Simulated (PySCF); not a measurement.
# C4H9B: the cost of one run

Programs: PySCF 2.14.0, with density-fitted response routines of our own. Each step states its level of theory. These are calculated values for one molecule in the gas phase, unless marked as measured. Atoms are numbered from 0 throughout.

## 1. The starting structure

14 atoms, charge 0, multiplicity 1; geometry from: GFN2-xTB. The atoms were then displaced at random by about 0.01 Å, so the start is not that level's minimum.

Bonds of the start (Å): C0–C1 1.30, C1–C2 1.51, C1–B3 1.60, B3–C4 1.55, C0–H5 1.10, C0–H6 1.10, C2–H7 1.09, C2–H8 1.07, C2–H9 1.11, B3–H10 1.16, C4–H11 1.09, C4–H12 1.08, C4–H13 1.10.

## 2. Optimising the geometry at PBE0-D3(BJ)/def2-SVP

Job settings and geometry (Å):

```
{"job": {"xc": "PBE0", "basis": "def2-SVP", "d3": "d3bj", "grid": 1, "shake": 0.01, "kind": "geom"}, "charge": 0, "multiplicity": 1}
C     -1.620800     1.220410     0.195160
C     -0.667430     0.335240     0.269300
C     -1.037760    -1.112710     0.449850
B      0.863630     0.775430     0.171870
C      1.985960    -0.292140     0.269200
H     -2.691110     0.985400     0.253070
H     -1.419570     2.291250     0.055010
H     -0.649000    -1.688280    -0.395820
H     -2.094480    -1.245020     0.571330
H     -0.536710    -1.506040     1.361140
H      1.067220     1.910740     0.062930
H      2.969330     0.097570    -0.005560
H      1.765130    -1.175660    -0.309370
H      2.058430    -0.611270     1.324170
```

Launch:

```
OMP_NUM_THREADS=1 python probes_run.py task.json out
```

This one command runs all jobs of the session in turn.

Q: Estimate the wall time and peak memory of this first job on 1 thread of Arm Neoverse V1, shared host.

About 78 s, with a peak of 0.48 GiB.
